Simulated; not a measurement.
# Al2N3: one candidate structure, part 2 of 2

Where does Al2N3 go from the start given, Mg3P2 type (Pn-3m, No. 224)?

DFT PBE, scalar-relativistic, plane waves, PAW.

**4. Relaxing cell and atoms**

Input file input.yaml:

```yaml
crystal:
  lattice:
    - [4.6525064803, 0.0, 0.0]
    - [0.0, 4.6525064803, 0.0]
    - [0.0, 0.0, 4.6525064803]
  atoms:
    - { symbol: Al, position: [0.25, 0.25, 0.25] }
    - { symbol: Al, position: [0.25, 0.75, 0.75] }
    - { symbol: Al, position: [0.75, 0.75, 0.25] }
    - { symbol: Al, position: [0.75, 0.25, 0.75] }
    - { symbol: "N", position: [0.0, 0.5, 0.5], spin: 0.47 }
    - { symbol: "N", position: [0.0, 0.5, 0.0], spin: 0.47 }
    - { symbol: "N", position: [0.5, 0.0, 0.5], spin: 0.47 }
    - { symbol: "N", position: [0.0, 0.0, 0.5], spin: 0.47 }
    - { symbol: "N", position: [0.5, 0.0, 0.0], spin: 0.47 }
    - { symbol: "N", position: [0.5, 0.5, 0.0], spin: 0.47 }
basis:
  ecutwfc: 420
kpoints:
  mp_grid: { grid: [8, 8, 8] }
hamiltonian:
  xc: pbe
scf:
  occupations: { method: gaussian, width: 0.1 }
output:
  forces: true
  stress: true
  eigenvalues: true
  populations: true
magnetization:
  spin_polarized: true
relax:
  adjacent_minimum: "off"
  f_tol: 0.01
  max_steps: 80
  cell: { stress_tol: 0.05 }
```

Launch:

```sh
$ dft run input.yaml --threads 1 --pin off --max-ram 2560MiB --backend cpu --events-out ev --progress --plain --runs-dir out
```

The program printed:

```text
Warning: RAYON_NUM_THREADS=1 ignored (pool sized by the plan → 1); use --threads N
Engine: dft, x86_64-unknown-linux-gnu
Pseudopotentials: kind: paw
Pseudopotential: Al, paw, valence charge 3, recommended cutoff 420 eV (normal), Al.paw
Pseudopotential: N, paw, valence charge 5, recommended cutoff 420 eV (normal), N.paw
Functional definition: PBE
  parameter kappa = 0.804
  parameter beta = 0.06672455060314922
  exchange = pbe_x(kappa = kappa, mu = beta*pi^2/3)
  correlation = pbe_c(beta = beta)
Crystal: 10 atoms, lattice volume = 100.707 Å³
Basis set: ecut = 420 eV, 1935 PW (Γ), exchange–correlation on 64×64×64 points (8 copies of the dense FFT grid, shifted against one another)
Bands: 33, of which v1, the nominal top of the filled ones, is band 21 counted from 1 (20 counted from 0)
Symmetry: 48 space group operations
Space group: Pn-3m (ITA 224), of the structure as read, at distance tolerance 4.7e-5 Å
Magnetic group: BNS 224.110 (UNI 1612), of the structure as read, at distance tolerance 4.7e-5 Å
k-points: 35 of 512
Non-local potential: Al, projectors of the file, l = 0: 2, l = 1: 2, l = 2: 1
Non-local potential: N, projectors of the file, l = 0: 2, l = 1: 2, l = 2: 1
PAW form: soft (Blöchl's): semilocal exchange-correlation on the pseudo side does not see the compensation charge
PAW one-centre angular grid: Al, 110 points (default); XC on 64 Gauss nodes
PAW one-centre angular grid: N, 110 points (default); XC on 64 Gauss nodes
Initial density: superposition of atomic densities (chi_scale 0.1, normalization cell, long waves kept (reshape's long-wave potential 0.00 eV rms))
Starting moments: Σ|m| = 2.82 μB on 6 of 10 sites
Initial wavefunctions: pseudopotential atomic-orbital guess
Functional: x = pbe(κ = 0.804, μ = 0.2195149727645171), c = pbe(β = 0.06672455060314922)
SCF iter   1: F=—  HF=-4456.514149 eV  |F-HF|=—  |Δ(HF+E_count)|=         —  Δρ=5.55e-2 (↑3.92e-2 ↓5.55e-2)  dr2=1.06e1  dr2_m=1.19e-1  M=1.500 μB ∫|m|=1.614 μB  β_m=0.30  ethr=3.10e-3  ⟨swp⟩=5.6  Hψ=10364  notcnv=0  defer=57
preconditioner: auto → Resta (q_TF=auto, 2.358 Å⁻¹)  ε∞=4.5  [insulator: Δε(μ)=0.395 eV  Ē_g=12.906 eV  σ=0.100 eV  W_gap=0.99  n_scr=26 (ndim 8)  ℏωp=24.0 eV  f_vac=0.000  D(μ)=0.02/eV (n_scr^D=0)  ε∞_Penn≈4.5]
spin=Collinear: Resta preconditioning applied to the charge; magnetization (m = ρ↑ − ρ↓) channel mixes plain (no charge-response kernel on spin).
SCF iter   2: F=—  HF=-4454.392100 eV  |F-HF|=—  |Δ(HF+E_count)|=    2.12e0  Δρ=3.24e-2 (↑2.18e-2 ↓3.24e-2)  dr2=3.57e0  dr2_m=6.26e-2  M=1.498 μB ∫|m|=1.588 μB  β_m=0.30  ethr=3.10e-3  ⟨swp⟩=2.3  Hψ=4636  notcnv=0  defer=370
SCF iter   3: F=—  HF=-4453.453678 eV  |F-HF|=—  |Δ(HF+E_count)|=   9.38e-1  Δρ=1.48e-2 (↑1.48e-2 ↓1.29e-2)  dr2=3.64e-1  dr2_m=3.61e-2  M=1.488 μB ∫|m|=1.560 μB  β_m=0.30  ethr=3.10e-3  ⟨swp⟩=2.4  Hψ=3953  notcnv=0  defer=370
SCF iter   4: F=—  HF=-4453.403948 eV  |F-HF|=—  |Δ(HF+E_count)|=   4.97e-2  Δρ=5.02e-3 (↑5.02e-3 ↓4.45e-3)  dr2=9.84e-3  dr2_m=1.82e-2  M=1.482 μB ∫|m|=1.545 μB  β_m=0.30  ethr=8.65e-4  ⟨swp⟩=2.7  Hψ=4001  notcnv=0  defer=370
SCF iter   5: F=—  HF=-4453.413316 eV  |F-HF|=—  |Δ(HF+E_count)|=   9.37e-3  Δρ=3.87e-3 (↑3.87e-3 ↓3.16e-3)  dr2=2.79e-3  dr2_m=9.95e-3  M=1.476 μB ∫|m|=1.532 μB  β_m=0.30  ethr=2.34e-5  ⟨swp⟩=2.3  Hψ=3223  notcnv=0  defer=370
SCF iter   6: F=—  HF=-4453.418910 eV  |F-HF|=—  |Δ(HF+E_count)|=   5.59e-3  Δρ=2.51e-3 (↑2.37e-3 ↓2.51e-3)  dr2=1.33e-4  dr2_m=5.45e-3  M=1.472 μB ∫|m|=1.521 μB  β_m=0.30  ethr=6.63e-6  ⟨swp⟩=2.0  Hψ=3357  notcnv=0  defer=370
SCF iter   7: F=—  HF=-4453.420761 eV  |F-HF|=—  |Δ(HF+E_count)|=   1.85e-3  Δρ=1.91e-3 (↑1.75e-3 ↓1.91e-3)  dr2=7.33e-5  dr2_m=3.05e-3  M=1.469 μB ∫|m|=1.513 μB  β_m=0.30  ethr=3.16e-7  ⟨swp⟩=2.0  Hψ=3346  notcnv=0  defer=370
Mixer restart at iter 7: flushing history
spin-set hold released at iteration 7 (site moments contracting): the magnetisation degrees of freedom join the quasi-Newton model from the next iteration; the mixer history was flushed
SCF iter   8: F=—  HF=-4453.421779 eV  |F-HF|=—  |Δ(HF+E_count)|=   1.02e-3  Δρ=1.43e-3 (↑1.31e-3 ↓1.43e-3)  dr2=4.37e-5  dr2_m=1.73e-3  M=1.466 μB ∫|m|=1.507 μB  β_m=0.65  ethr=1.75e-7  ⟨swp⟩=2.0  Hψ=3342  notcnv=0  defer=370
SCF iter   9: F=—  HF=-4453.423101 eV  |F-HF|=—  |Δ(HF+E_count)|=   1.32e-3  Δρ=9.42e-5 (↑9.42e-5 ↓8.83e-5)  dr2=6.67e-7  dr2_m=7.52e-6  M=1.456 μB ∫|m|=1.486 μB  β_m=0.82  ethr=1.04e-7  ⟨swp⟩=3.1  Hψ=3932  notcnv=0  defer=370
SCF iter  10: F=—  HF=-4453.423108 eV  |F-HF|=—  |Δ(HF+E_count)|=   7.09e-6  Δρ=3.25e-5 (↑2.95e-5 ↓3.25e-5)  dr2=1.03e-7  dr2_m=8.68e-7  M=1.456 μB ∫|m|=1.484 μB  β_m=0.91  ethr=2.38e-10  ⟨swp⟩=13.2  Hψ=13711  notcnv=0
SCF iter  11: F=—  HF=-4453.423110 eV  |F-HF|=—  |Δ(HF+E_count)|=   1.62e-6  Δρ=4.05e-6 (↑4.05e-6 ↓2.51e-6)  dr2=1.05e-8  dr2_m=7.03e-9  M=1.456 μB ∫|m|=1.482 μB  β_m=0.95  ethr=2.38e-10  ⟨swp⟩=5.3  Hψ=9171  notcnv=0
SCF iter  12: F=-4453.423110 eV  HF=-4453.423110 eV  |F-HF|=3.28e-9  |Δ(HF+E_count)|=   6.19e-9  Δρ=1.28e-6 (↑1.28e-6 ↓1.25e-6)  dr2=4.54e-9  dr2_m=3.23e-10  M=1.456 μB ∫|m|=1.482 μB  ethr=2.49e-11  ⟨swp⟩=3.2  Hψ=5839  notcnv=0
SCF 1 converged in 12 iterations: F = -4453.423110 eV  dr2 = 4.54e-9
relax step   1: F+E_penalty+E_count = -4453.42310974 eV  Δ(F+E_penalty+E_count) = +0.000e0 eV  max|allowed force component| = 5.782e-18 eV/Å  Δτ_max = 0.0000 Å  P = -1.036 GPa  Ω = 100.707 Å³  (12 SCF iters, dr2 threshold 1.00e-7 eV, accepted)
Crystal: 10 atoms, lattice volume = 100.423 Å³
Initial density: handed on by an earlier stage of this run
Starting moments: Σ|m| = 2.82 μB on 6 of 10 sites; this step starts from the density that it was given
Initial wavefunctions: those handed on with the density
iter 1 solved again at ethr=5.95e-7 eV; its pass at ethr=3.10e-3 eV (dr2=2.50e-4 eV) is discarded
SCF iter   1: F=—  HF=-4453.425565 eV  |F-HF|=—  |Δ(HF+E_count)|=         —  Δρ=2.45e-4 (↑2.45e-4 ↓2.23e-4)  dr2=2.47e-4  dr2_m=8.11e-7  M=1.457 μB ∫|m|=1.484 μB  β_m=0.30  ethr=5.95e-7  ⟨swp⟩=1.1  Hψ=8178  notcnv=0
preconditioner: auto → Resta (q_TF=auto, 2.359 Å⁻¹)  ε∞=4.8  [insulator: Δε(μ)=0.118 eV  Ē_g=12.280 eV  σ=0.100 eV  W_gap=0.56  n_scr=26 (ndim 8)  ℏωp=24.0 eV  f_vac=0.000  D(μ)=1.16/eV (n_scr^D=6)  ε∞_Penn≈4.8]
spin=Collinear: Resta preconditioning applied to the charge; magnetization (m = ρ↑ − ρ↓) channel mixes plain (no charge-response kernel on spin).
SCF iter   2: F=—  HF=-4453.425510 eV  |F-HF|=—  |Δ(HF+E_count)|=   5.50e-5  Δρ=1.27e-4 (↑1.27e-4 ↓1.18e-4)  dr2=7.62e-5  dr2_m=3.64e-7  M=1.457 μB ∫|m|=1.484 μB  β_m=0.48  ethr=5.88e-7  ⟨swp⟩=1.1  Hψ=2431  notcnv=0
SCF iter   3: F=—  HF=-4453.425489 eV  |F-HF|=—  |Δ(HF+E_count)|=   2.04e-5  Δρ=3.80e-5 (↑3.43e-5 ↓3.80e-5)  dr2=4.22e-6  dr2_m=2.72e-8  M=1.457 μB ∫|m|=1.484 μB  β_m=0.74  ethr=1.81e-7  ⟨swp⟩=2.3  Hψ=3512  notcnv=0
SCF iter   4: F=-4453.425490 eV  HF=-4453.425490 eV  |F-HF|=1.94e-8  |Δ(HF+E_count)|=   7.15e-7  Δρ=6.92e-6 (↑6.92e-6 ↓5.41e-6)  dr2=1.56e-7  dr2_m=1.11e-9  M=1.457 μB ∫|m|=1.484 μB  ethr=2.38e-9  ⟨swp⟩=6.3  Hψ=10029  notcnv=0
SCF 2 converged in 4 iterations: F = -4453.425490 eV  dr2 = 1.56e-7
relax step   2: F+E_penalty+E_count = -4453.42548988 eV  Δ(F+E_penalty+E_count) = -2.380e-3 eV  max|allowed force component| = 8.066e-18 eV/Å  Δτ_max = 0.0000 Å  P = -0.512 GPa  Ω = 100.423 Å³  energy of the carried Pulay correction = +1.005e-3 eV  (4 SCF iters, dr2 threshold 1.00e-6 eV, accepted)
Crystal: 10 atoms, lattice volume = 100.147 Å³
iter 1 solved again at ethr=5.89e-7 eV; its pass at ethr=3.10e-3 eV (dr2=2.47e-4 eV) is discarded
SCF iter   1: F=—  HF=-4453.426981 eV  |F-HF|=—  |Δ(HF+E_count)|=         —  Δρ=2.44e-4 (↑2.44e-4 ↓2.22e-4)  dr2=2.44e-4  dr2_m=7.88e-7  M=1.458 μB ∫|m|=1.485 μB  β_m=0.30  ethr=5.89e-7  ⟨swp⟩=1.1  Hψ=8179  notcnv=0
preconditioner: auto → Resta (q_TF=auto, 2.360 Å⁻¹)  ε∞=4.8  [insulator: Δε(μ)=0.121 eV  Ē_g=12.302 eV  σ=0.100 eV  W_gap=0.58  n_scr=26 (ndim 8)  ℏωp=24.0 eV  f_vac=0.000  D(μ)=1.14/eV (n_scr^D=6)  ε∞_Penn≈4.8]
spin=Collinear: Resta preconditioning applied to the charge; magnetization (m = ρ↑ − ρ↓) channel mixes plain (no charge-response kernel on spin).
SCF iter   2: F=—  HF=-4453.426927 eV  |F-HF|=—  |Δ(HF+E_count)|=   5.36e-5  Δρ=1.26e-4 (↑1.26e-4 ↓1.17e-4)  dr2=7.56e-5  dr2_m=3.52e-7  M=1.458 μB ∫|m|=1.485 μB  β_m=0.48  ethr=5.82e-7  ⟨swp⟩=1.1  Hψ=2430  notcnv=0
SCF iter   3: F=—  HF=-4453.426908 eV  |F-HF|=—  |Δ(HF+E_count)|=   1.91e-5  Δρ=3.81e-5 (↑3.45e-5 ↓3.81e-5)  dr2=4.36e-6  dr2_m=2.64e-8  M=1.458 μB ∫|m|=1.485 μB  β_m=0.74  ethr=1.80e-7  ⟨swp⟩=2.3  Hψ=3512  notcnv=0
SCF iter   4: F=-4453.426909 eV  HF=-4453.426909 eV  |F-HF|=2.60e-8  |Δ(HF+E_count)|=   1.01e-6  Δρ=7.20e-6 (↑7.20e-6 ↓5.72e-6)  dr2=1.62e-7  dr2_m=1.10e-9  M=1.458 μB ∫|m|=1.485 μB  ethr=1.56e-9  ⟨swp⟩=6.3  Hψ=10458  notcnv=0
SCF 3 converged in 4 iterations: F = -4453.426909 eV  dr2 = 1.62e-7
relax step   3: F+E_penalty+E_count = -4453.42690912 eV  Δ(F+E_penalty+E_count) = -1.419e-3 eV  max|allowed force component| = 4.033e-18 eV/Å  Δτ_max = 0.0000 Å  P = +0.004 GPa  Ω = 100.147 Å³  energy of the carried Pulay correction = +1.984e-3 eV  (4 SCF iters, dr2 threshold 6.56e-7 eV, accepted)
Initial wavefunctions: pseudopotential atomic-orbital guess (no wavefunctions were taken with the density)
iter 1 solved again at ethr=3.38e-8 eV; its pass at ethr=3.10e-3 eV (dr2=1.42e-5 eV) is discarded
SCF iter   1: F=—  HF=-4453.425132 eV  |F-HF|=—  |Δ(HF+E_count)|=         —  Δρ=1.55e-5 (↑1.55e-5 ↓1.32e-5)  dr2=1.66e-7  dr2_m=2.65e-9  M=1.458 μB ∫|m|=1.485 μB  β_m=0.30  ethr=3.38e-8  ⟨swp⟩=3.4  Hψ=17726  notcnv=0
preconditioner: auto → Resta (q_TF=auto, 2.360 Å⁻¹)  ε∞=4.8  [insulator: Δε(μ)=0.121 eV  Ē_g=12.300 eV  σ=0.100 eV  W_gap=0.58  n_scr=26 (ndim 8)  ℏωp=24.0 eV  f_vac=0.000  D(μ)=1.15/eV (n_scr^D=6)  ε∞_Penn≈4.8]
spin=Collinear: Resta preconditioning applied to the charge; magnetization (m = ρ↑ − ρ↓) channel mixes plain (no charge-response kernel on spin).
SCF iter   2: F=—  HF=-4453.425134 eV  |F-HF|=—  |Δ(HF+E_count)|=   1.92e-6  Δρ=1.12e-5 (↑1.12e-5 ↓9.55e-6)  dr2=9.48e-8  dr2_m=1.36e-9  M=1.458 μB ∫|m|=1.485 μB  β_m=0.65  ethr=3.96e-10  ⟨swp⟩=1.0  Hψ=2338  notcnv=0
SCF iter   3: F=—  HF=-4453.425134 eV  |F-HF|=—  |Δ(HF+E_count)|=   2.65e-7  Δρ=7.65e-7 (↑7.51e-7 ↓7.65e-7)  dr2=2.94e-9  dr2_m=2.82e-12  M=1.458 μB ∫|m|=1.485 μB  β_m=0.82  ethr=2.26e-10  ⟨swp⟩=2.0  Hψ=3778  notcnv=0
SCF iter   4: F=—  HF=-4453.425134 eV  |F-HF|=—  |Δ(HF+E_count)|=   1.96e-9  Δρ=1.69e-7 (↑1.69e-7 ↓1.58e-7)  dr2=1.29e-10  dr2_m=2.76e-13  M=1.458 μB ∫|m|=1.485 μB  β_m=0.91  ethr=6.99e-12  ⟨swp⟩=2.0  Hψ=3709  notcnv=0
SCF iter   5: F=-4453.425134 eV  HF=-4453.425134 eV  |F-HF|=6.37e-12  |Δ(HF+E_count)|=  1.30e-10  Δρ=6.70e-8 (↑6.70e-8 ↓6.34e-8)  dr2=1.02e-11  dr2_m=9.93e-15  M=1.458 μB ∫|m|=1.485 μB  ethr=1.00e-12  ⟨swp⟩=6.5  Hψ=7835  notcnv=0
SCF 4 converged in 5 iterations: F = -4453.425134 eV  dr2 = 1.02e-11
relax step   4: F+E_penalty+E_count = -4453.42513423 eV  Δ(F+E_penalty+E_count) = +1.775e-3 eV  max|allowed force component| = 3.961e-18 eV/Å  Δτ_max = 0.0000 Å  P = -0.028 GPa  Ω = 100.147 Å³  stress off target by 2.77e-2 GPa  SCF on the basis re-selected at this cell (its energy is not comparable with the rows above)  (5 SCF iters)
basis re-selected at this cell: Δ(F+E_penalty+E_count) = +1.775e-3 eV, ΔP = -0.031 GPa vs the last step (what re-selecting the basis moved, of the pressure what is left beyond the Pulay correction that the steps carried, after the strain that the cell walked since its last selection, with what the two solves' SCF thresholds leave and, on support functions, any second-order correction that the steps lacked; it is no measure of the basis error at this ecutwfc). This SCF's stress stands 2.77e-2 GPa from its target on what of the cell is left free (relax.cell.stress_tol is 5.00e-2 GPa) and its largest allowed force component is 3.96e-18 eV/Å (relax.f_tol is 1.00e-2 eV/Å): within both
SCF converged after 5 iterations
Magnetization: 1.4579 μB (21.7289 up, 20.2711 down)
Absolute magnetization: 1.4847 μB (∫|ρ↑−ρ↓|, with the PAW one-centre terms)
Spin contamination: 0.0021 ħ² per cell (⟨S²⟩ above its minimum at these occupations)
Per-site moments (μB) at R_I (Å): [(0.005389404608333818, 0.8294750510228762), (0.005389404608333814, 0.8294750510228762), (0.0053894046083338325, 0.8294750510228762), (0.005389404608333822, 0.8294750510228762), (0.20611868999768934, 0.8294750510228762), (0.20611868999768934, 0.8294750510228762), (0.2061186899976894, 0.8294750510228762), (0.2061186899976892, 0.8294750510228762), (0.20611868999768929, 0.8294750510228762), (0.20611868999768926, 0.8294750510228762)]
Free energy (F): -4453.425134 eV
Harris-Foulkes:  -4453.425134 eV  (|F-HF|=6.37e-12)
Internal energy: -4453.419402 eV  (E = F + TS)
E sigma→0 (E₀):  -4453.422268 eV
Entropy (-TS):   -0.005732 eV (-0.573 meV/atom)
Fermi energy:    8.547423 eV
--- Per-component energies (eV) ---
  E_band       = 63.692392
  E_kinetic    = 877.076359
  E_local      = -1280.016909  (includes V_loc(G=0)·N_el)
  E_nonlocal   = 315.479321
  E_hartree    = 426.670719
  E_xc         = -521.556869
  E_vxc        = -576.961611  (∫ρ·V_xc dr)
  E_paw        = -2629.473418  (= ΣΔE_a)
  E_vpaw       = -125.226863  (= ΣTr[D̂ρ^β])
  E_aug_tail   = 0.000549  (compensation charges beyond the density's cutoff)
  E_ewald      = -1641.599155
  E_smearing   = -0.005732  (= −TS)
  E_closure    = 0.000000  (closes the sum)
  Σ components = -4453.425134   (vs F -4453.425134, Δ=0.00e0)
--- Forces (eV/Å), atoms counted from 1 ---
  atom   1  Al     0.00000000     0.00000000    -0.00000000
  atom   2  Al    -0.00000000    -0.00000000    -0.00000000
  atom   3  Al    -0.00000000    -0.00000000    -0.00000000
  atom   4  Al     0.00000000     0.00000000     0.00000000
  atom   5  N      0.00000000    -0.00000000     0.00000000
  atom   6  N      0.00000000     0.00000000     0.00000000
  atom   7  N     -0.00000000    -0.00000000    -0.00000000
  atom   8  N      0.00000000    -0.00000000    -0.00000000
  atom   9  N     -0.00000000    -0.00000000     0.00000000
  atom  10  N     -0.00000000     0.00000000     0.00000000
  max |Σ_I F_I| component: 1.30e-18 eV/Å
--- Stress (GPa, compression-positive) ---
       -0.027724      -0.000000      -0.000000
       -0.000000      -0.027724       0.000000
       -0.000000       0.000000      -0.027724
  P = ⅓ Tr σ = -0.0277 GPa (-0.277 kbar)
--- Band table (eV; the first three rows and the last of 70) ---
  k-point 0 ↑: bands = ["-9.3108", "-7.0022", "-7.0022", "-4.3172", "-4.3172", "-3.6898", "0.4588", "0.4588", "0.4588", "2.3107", "2.3107", "2.3107", "4.7529", "4.7529", "4.7529", "5.7921", "5.7921", "5.7921", "9.2450", "9.6224", "9.6224", "9.6224", "9.6956", "9.6956", "9.6956", "9.8077", "13.7178", "13.7178", "13.7178", "17.2320", "17.2320", "17.2320", "18.9199"]
  k-point 1 ↑: bands = ["-9.2411", "-7.1086", "-6.9334", "-4.4878", "-4.3134", "-3.7966", "0.5224", "0.5224", "0.7950", "2.2682", "2.2682", "2.6108", "4.6122", "4.7065", "4.7065", "5.6760", "5.7080", "5.7080", "9.2092", "9.3579", "9.5872", "9.6111", "9.6111", "9.7028", "9.7028", "10.0961", "13.8089", "13.9973", "13.9973", "16.9925", "17.3485", "17.3485", "18.4841"]
  k-point 2 ↑: bands = ["-9.0363", "-7.4075", "-6.7291", "-4.9144", "-4.3023", "-3.9984", "0.7042", "0.7042", "1.6313", "2.1244", "2.1244", "3.4186", "4.2916", "4.6374", "4.6374", "5.4766", "5.4860", "5.4860", "8.2797", "8.4592", "9.5937", "9.5937", "9.7144", "9.7144", "10.3084", "10.7930", "14.0740", "14.7465", "14.7465", "16.3945", "17.5266", "17.5266", "17.5578"]
  k-point 34 ↓: bands = ["-6.3494", "-6.3494", "-6.3494", "-6.1621", "-6.1621", "-6.1621", "1.0038", "1.7927", "5.6520", "5.6520", "5.6520", "5.7864", "5.7864", "5.7864", "5.8529", "5.8529", "6.0683", "6.0683", "6.0683", "6.1408", "6.1408", "6.2534", "6.2534", "6.2534", "14.5823", "14.5823", "14.5823", "14.8086", "14.8086", "14.8086", "14.9149", "15.2203", "20.6725"]
--- Relaxed structure (3 steps of the walk, 3 accepted, 1 SCFs on fresh bases) ---
  F+E_penalty+E_count = -4453.42513423 eV   max|allowed force component| = 3.961e-18 eV/Å   (the final SCF, on the basis selected at the relaxed cell)
  cell:  # Å, volume = 100.1466 Å³
    - [4.643855941761321, 4.774701320460022e-34, -3.209883240645393e-35]
    - [4.774701320460022e-34, 4.643855941761321, 8.024708101613482e-36]
    - [6.419766481290786e-35, 8.024708101613482e-36, 4.643855941761321]
  atoms:
    - { symbol: Al, position: [0.24999999999999997, 0.24999999999999997, 0.24999999999999997] }
    - { symbol: Al, position: [0.24999999999999997, 0.7499999999999999, 0.7499999999999999] }
    - { symbol: Al, position: [0.7499999999999999, 0.7499999999999999, 0.24999999999999997] }
    - { symbol: Al, position: [0.7499999999999999, 0.24999999999999997, 0.7499999999999999] }
    - { symbol: N, position: [-9.658284390941107e-37, 0.49999999999999994, 0.49999999999999994] }
    - { symbol: N, position: [2.1603968538229558e-36, 0.49999999999999994, -1.0986845920999364e-34] }
    - { symbol: N, position: [0.49999999999999994, -1.2983267541920827e-36, 0.49999999999999994] }
    - { symbol: N, position: [2.375998598162079e-36, -1.0827250098529595e-36, 0.49999999999999994] }
    - { symbol: N, position: [0.49999999999999994, -2.0529328593789516e-36, 9.883402931026318e-35] }
    - { symbol: N, position: [0.49999999999999994, 0.49999999999999994, 1.2742399968166825e-36] }
--- Löwdin populations: 10 sites ---
  site symbol       q [e]    m [muB]
     0     Al      1.9238    -0.0135
     1     Al      1.9238    -0.0135
     2     Al      1.9238    -0.0135
     3     Al      1.9238    -0.0135
     4      N      5.6639     0.2500
     5      N      5.6639     0.2500
     6      N      5.6639     0.2500
     7      N      5.6639     0.2500
     8      N      5.6639     0.2500
     9      N      5.6639     0.2500
  spilling = 0.007651 (of n_electrons = 42.000000)
```

Run time: 49 s. Hardware: 1 thread of Intel Xeon Platinum 8488C (Sapphire Rapids), shared host; peak memory 0.5 GiB.

Relaxation path:

| step | energy from step 1 (eV/cell) | largest force component (eV/Å) | pressure (GPa) | volume (Å³) |
| --- | --- | --- | --- | --- |
| 1 | 0.0000 | 0.0000 | -1.04 | 100.71 |
| 2 | -0.0024 | 0.0000 | -0.51 | 100.42 |
| 3 | -0.0038 | 0.0000 | 0.00 | 100.15 |
| 4 | -0.0020 | 0.0000 | -0.03 | 100.15 |

Step 1 is the start. Step 4 repeats the geometry before it on a plane-wave basis chosen anew for that cell, so its energy need not be comparable with the rows above.

|  | before | after | change |
| --- | --- | --- | --- |
| a (Å) | 4.653 | 4.644 | -0.2 % |
| b (Å) | 4.653 | 4.644 | -0.2 % |
| c (Å) | 4.653 | 4.644 | -0.2 % |
| volume (Å³/atom) | 10.07 | 10.01 | -0.6 % |
| shortest distance (Å) | 2.015 | 2.011 | -0.2 % |
| space group (0.01 Å) | Pn-3m | Pn-3m | same |

The run keeps the 48 symmetry operations of the start, so it could not have lowered the symmetry.

Site by site:

```csv
atom,moment in the atom's sphere (μB),Löwdin electrons
Al1,0.01,1.92
Al2,0.01,1.92
Al3,0.01,1.92
Al4,0.01,1.92
N5,0.21,5.66
N6,0.21,5.66
N7,0.21,5.66
N8,0.21,5.66
N9,0.21,5.66
N10,0.21,5.66
```

The Löwdin counts miss 0.32 of the 42 electrons, which the atomic orbitals do not span, so they are no charges.

**5. Results**

This closing draws on all 2 parts. Changes of volume or cell count from the first structure of part 1.

Formation energies count from the elements, computed with the same settings in runs not shown here.

| quantity | value |
| --- | --- |
| cell | a = 4.644 Å, b = 4.644 Å, c = 4.644 Å, α = 90.00°, β = 90.00°, γ = 90.00° |
| space group | Pn-3m (No. 224) |
| volume | 10.01 Å³/atom |
| gap on the mesh | none (metal) |
| formation energy from the elements | +0.067 eV/atom |
| largest moment | 0.21 μB |

What this shows: The space group stayed Pn-3m, and from the first guess the volume went from 11.75 to 10.01 Å³/atom. The formation energy of +0.07 eV/atom is positive, so the elements lie lower than this structure; another structure of the compound can lie lower.
